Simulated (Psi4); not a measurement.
# GaHCl2O (SMILES [OH][Ga]([Cl])[Cl]): BHLYP/def2-SVP

What is the vertical ionisation energy of GaHCl2O at BHLYP/def2-SVP? Input form: a Python script.

The results are computed with Psi4 1.11.

18 further runs of the same task are left out: 16 that didn't finish, 2 set aside as unsound or not needed.

## 1. The molecule

GaHCl2O has 5 atoms, charge 0, and is taken as a singlet. SMILES: `[OH][Ga]([Cl])[Cl]`. The coordinates come from a PBE0-D4/def2-TZVP relaxation.

Bond lengths: O1–Ga2 1.765 Å, Ga2–Cl3 2.109 Å, Ga2–Cl4 2.123 Å, O1–H5 0.961 Å. Angles: O1–Ga2–Cl3 118.8°, O1–Ga2–Cl4 120.6°, Cl3–Ga2–Cl4 120.6°, Ga2–O1–H5 112.9°.

## 2. Energy and gradient at BHLYP/def2-SVP

Contents of cl2gaho.xyz:

```xyz
5
Cl2GaHO
O      0.254500     1.354600     0.245900
Ga     0.118500    -0.394500     0.056800
Cl     1.500000    -1.634900     1.057700
Cl    -1.407900    -1.236300    -1.155800
H     -0.415200     1.837400    -0.246000
```

Contents of cl2gaho.py:

```python
import psi4

psi4.set_memory('2200 MB')
psi4.set_num_threads(1)
psi4.set_output_file('psi4.out', False)

with open('cl2gaho.xyz') as f:
    atoms = ''.join(f.readlines()[2:])
m = psi4.geometry('0 1\n' + atoms + 'symmetry c1\nno_reorient\nno_com')

options = {'basis': 'def2-SVP', 'puream': True, 'e_convergence': 1e-09, 'd_convergence': 1e-08, 'scf_type': 'pk', 'dft_radial_points': 99, 'dft_spherical_points': 590}
psi4.set_options(options)

energy_value, wavefunction = psi4.gradient("bhhlyp", molecule=m, return_wfn=True)
print('gradient / Eh bohr^-1')
print(energy_value.np.round(6))
print(f'energy = {wavefunction.energy():.10f} Eh')
```

Command:

```console
python cl2gaho.py
```

psi4.out:

```text
[...]
  Running in c1 symmetry.
[...]
  Nuclear repulsion =  438.684256215280755
[...]
  Multiplicity = 1
[...]
  Nalpha       = 37
  Nbeta        = 37
[...]
    Number of basis functions: 87
[...]
   @RKS iter   1: -2918.94565681598851   -2.20800e+00   2.81508e-02 ADIIS/DIIS
[...]
   @RKS iter  12: -2920.56387429814004   -9.54969e-12   7.87157e-09 DIIS
[...]
    Orbital Energies [Eh]
    ---------------------
    Doubly Occupied:
       1A   -374.985574     2A   -102.772631     3A   -102.770642
       4A    -46.826690     5A    -41.432430     6A    -41.428940
       7A    -41.427725     8A    -19.697538     9A     -9.886908
      10A     -9.885070    11A     -7.542739    12A     -7.541010
      13A     -7.538331    14A     -7.537887    15A     -7.536455
      16A     -7.535915    17A     -5.912304    18A     -4.130073
      19A     -4.124622    20A     -4.121719    21A     -1.132373
      22A     -1.058598    23A     -1.055794    24A     -1.050771
      25A     -1.048901    26A     -1.028239    27A     -0.929229
      28A     -0.915633    29A     -0.590684    30A     -0.511771
      31A     -0.452612    32A     -0.427479    33A     -0.426260
      34A     -0.396433    35A     -0.393809    36A     -0.391554
[...]
  @RKS Final Energy: -2920.56387429814004
   => Energetics <=
    Nuclear Repulsion Energy =            438.6842562152807545
    One-Electron Energy =               -4933.6733653014834999
    Two-Electron Energy =                1646.4239172901709480
    DFT Exchange-Correlation Energy =     -71.9986825021078118
    Empirical Dispersion Energy =           0.0000000000000000
    VV10 Nonlocal Energy =                  0.0000000000000000
    Total Energy =                      -2920.5638742981400355
[...]
 Multipole Moments:
 ------------------------------------------------------------------------------------
     Multipole            Electronic (a.u.)      Nuclear  (a.u.)        Total (a.u.)
 ------------------------------------------------------------------------------------
 L = 1.  Multiply by 2.5417464519 to convert [e a0] to [Debye]
 Dipole X            :        -13.3635623           12.9635212           -0.4000411
 Dipole Y            :         91.7701555          -91.3979269            0.3722286
 Dipole Z            :         -3.7185313            3.4285301           -0.2900012
 Magnitude           :                                                    0.6186176
[...]
  -Total Gradient:
     Atom            X                  Y                   Z
    ------   -----------------  -----------------  -----------------
       1        0.006142891933     0.002414960171     0.004854412425
       2       -0.001014594508    -0.005782538466    -0.001068131875
       3       -0.002143975516     0.001924786166    -0.001553283898
       4        0.001691383650     0.000688171053     0.001335779919
       5       -0.004676742487     0.000747016967    -0.003569944462
[...]
```

Standard output:

```text
gradient / Eh bohr^-1
[[ 0.006143  0.002415  0.004854]
 [-0.001015 -0.005783 -0.001068]
 [-0.002144  0.001925 -0.001553]
 [ 0.001691  0.000688  0.001336]
 [-0.004677  0.000747 -0.00357 ]]
energy = -2920.5638742981 Eh
```

It took 12 s on 1 thread of Intel Xeon Platinum 8488C (Sapphire Rapids), shared host; peak memory 0.81 GiB.

## 3. The doublet cation

Contents of cl2gaho.py:

```python
import psi4

psi4.set_memory(2200000000)
psi4.set_num_threads(1)
psi4.set_output_file('output.dat', False)

geom = psi4.geometry("""
1 2
O      0.48093530     2.55982301     0.46468365
Ga     0.22393255    -0.74549696     0.10733644
Cl     2.83458919    -3.08951324     1.99876332
Cl    -2.66054541    -2.33626841    -2.18414545
H     -0.78461429     3.47218278    -0.46487263
units au
symmetry c1
no_reorient
no_com
""")

psi4.set_options({
    'basis': 'def2-SVP',
    'reference': 'uks',
    'puream': True,
    'e_convergence': 1e-09,
    'd_convergence': 1e-08,
    'scf_type': 'pk',
    'dft_radial_points': 99,
    'dft_spherical_points': 590,
    'maxiter': 100,
})

E, wfn = psi4.gradient("bhhlyp", return_wfn=True)
psi4.oeprop(wfn, "MAYER_INDICES", "DIPOLE", "QUADRUPOLE", title="BHHLYP")
print('gradient / Eh bohr^-1')
print(E.np.round(6))
print(f'energy = {wfn.energy():.10f} Eh')
for k, v in sorted(psi4.core.scalar_variables().items()):
    print(f'{k:45s} {v:18.10f}')
```

Command:

```console
python cl2gaho.py
```

output.dat:

```text
[...]
  Running in c1 symmetry.
[...]
  Nuclear repulsion =  438.684256498237289
[...]
  Multiplicity = 2
[...]
  Nalpha       = 37
  Nbeta        = 36
[...]
    Number of basis functions: 87
[...]
   @UKS iter   1: -2918.45399144167186   -1.71633e+00   2.83743e-02 DIIS/ADIIS
[...]
   @UKS iter  24: -2920.12949861201560   -1.54614e-11   7.77478e-09 DIIS
[...]
   @S^2 Observed:                7.653111984E-01
[...]
    Orbital Energies [Eh]
    ---------------------
    Alpha Occupied:
       1A   -375.216595     2A   -103.069212     3A   -103.064298
       4A    -47.057843     5A    -41.663212     6A    -41.660434
       7A    -41.658847     8A    -19.889002     9A    -10.181431
      10A    -10.176487    11A     -7.843485    12A     -7.838085
      13A     -7.833251    14A     -7.829298    15A     -7.828447
      16A     -7.824549    17A     -6.143203    18A     -4.359741
      19A     -4.356844    20A     -4.352227    21A     -1.331208
      22A     -1.294984    23A     -1.293057    24A     -1.281584
      25A     -1.278180    26A     -1.245577    27A     -1.207505
      28A     -1.195214    29A     -0.798593    30A     -0.747668
      31A     -0.706667    32A     -0.687250    33A     -0.681665
      34A     -0.670114    35A     -0.653847    36A     -0.615650
[...]
  @UKS Final Energy: -2920.12949861201560
   => Energetics <=
    Nuclear Repulsion Energy =            438.6842564982372892
    One-Electron Energy =               -4915.3217694403592759
    Two-Electron Energy =                1628.3042991319414341
    DFT Exchange-Correlation Energy =     -71.7962848018350570
    Empirical Dispersion Energy =           0.0000000000000000
    VV10 Nonlocal Energy =                  0.0000000000000000
    Total Energy =                      -2920.1294986120155954
[...]
  -Total Gradient:
     Atom            X                  Y                   Z
    ------   -----------------  -----------------  -----------------
       1        0.004786199954     0.023756616478     0.004838347420
       2       -0.001253875826    -0.051265842198    -0.003446186242
       3       -0.008373538505     0.017376915035    -0.005591650771
       4        0.007526951496     0.015526332206     0.006530167860
       5       -0.002686195755    -0.005401781004    -0.002331410064
[...]
 Multipole Moments:
 ------------------------------------------------------------------------------------
     Multipole            Electronic (a.u.)      Nuclear  (a.u.)        Total (a.u.)
 ------------------------------------------------------------------------------------
 L = 1.  Multiply by 2.5417464519 to convert [e a0] to [Debye]
 Dipole X            :        -13.2003980           12.9635214           -0.2368766
 Dipole Y            :         89.7196064          -91.3979269           -1.6783205
 Dipole Z            :         -3.7208060            3.4285300           -0.2922760
 Magnitude           :                                                    1.7199696
 L = 2.  Multiply by 1.3450342976 to convert [e a0^2] to [Debye ang]
 Quadrupole XX       :       -287.2035851          260.9482909          -26.2552942
 Quadrupole XY       :         38.2298324          -41.2604172           -3.0305848
[...]
```

Standard output:

```text
gradient / Eh bohr^-1
[[ 0.004786  0.023757  0.004838]
 [-0.001254 -0.051266 -0.003446]
 [-0.008374  0.017377 -0.005592]
 [ 0.007527  0.015526  0.00653 ]
 [-0.002686 -0.005402 -0.002331]]
energy = -2920.1294986120 Eh
CURRENT ENERGY                                  -2920.1294986120
CURRENT REFERENCE ENERGY                        -2920.1294986120
DD SOLVATION ENERGY                                 0.0000000000
DFT FUNCTIONAL TOTAL ENERGY                     -2920.1294986120
DFT TOTAL ENERGY                                -2920.1294986120
DFT VV10 ENERGY                                     0.0000000000
DFT XC ENERGY                                     -71.7962848018
GRID ELECTRONS ALPHA                               37.0000011038
GRID ELECTRONS BETA                                36.0000011345
GRID ELECTRONS TOTAL                               73.0000022383
NUCLEAR REPULSION ENERGY                          438.6842564982
ONE-ELECTRON ENERGY                             -4915.3217694404
PCM POLARIZATION ENERGY                             0.0000000000
PE ENERGY                                           0.0000000000
SCF ITERATION ENERGY                            -2920.1294986120
SCF ITERATIONS                                     24.0000000000
SCF TOTAL ENERGY                                -2920.1294986120
TWO-ELECTRON ENERGY                              1628.3042991319
XC GRID RADIAL POINTS                              99.0000000000
XC GRID SPHERICAL POINTS                          590.0000000000
XC GRID TOTAL POINTS                           276020.0000000000
```

Wall time 27 s (1 thread of Intel Xeon Platinum 8488C (Sapphire Rapids), shared host); peak memory 0.81 GiB.

## 4. Results

At BHLYP/def2-SVP:

```
                                          quantity           value
                     singlet GaHCl2O: total energy  -2920.56387 Eh
                    singlet GaHCl2O: dipole moment          1.57 D
                      singlet GaHCl2O: HOMO energy       -10.48 eV
                      singlet GaHCl2O: LUMO energy        -0.43 eV
                    singlet GaHCl2O: HOMO–LUMO gap        10.06 eV
         singlet GaHCl2O: largest force on an atom      0.421 eV/Å
                      doublet cation: total energy  -2920.12950 Eh
doublet cation: HOMO energy (highest over α and β)       -15.87 eV
 doublet cation: LUMO energy (lowest over α and β)       -13.15 eV
                              doublet cation: ⟨S²⟩           0.765
          doublet cation: largest force on an atom      2.643 eV/Å
vertical ionisation energy (to the doublet cation)       11.820 eV
```

In words: The vertical ionisation energy comes to 11.82 eV (273 kcal/mol). The largest force (singlet GaHCl2O) is 0.42 eV/Å: the shape isn't a stationary point for this species at this level. −ε(HOMO) before ionisation, 10.48 eV, is 1.34 eV below this ionisation energy.
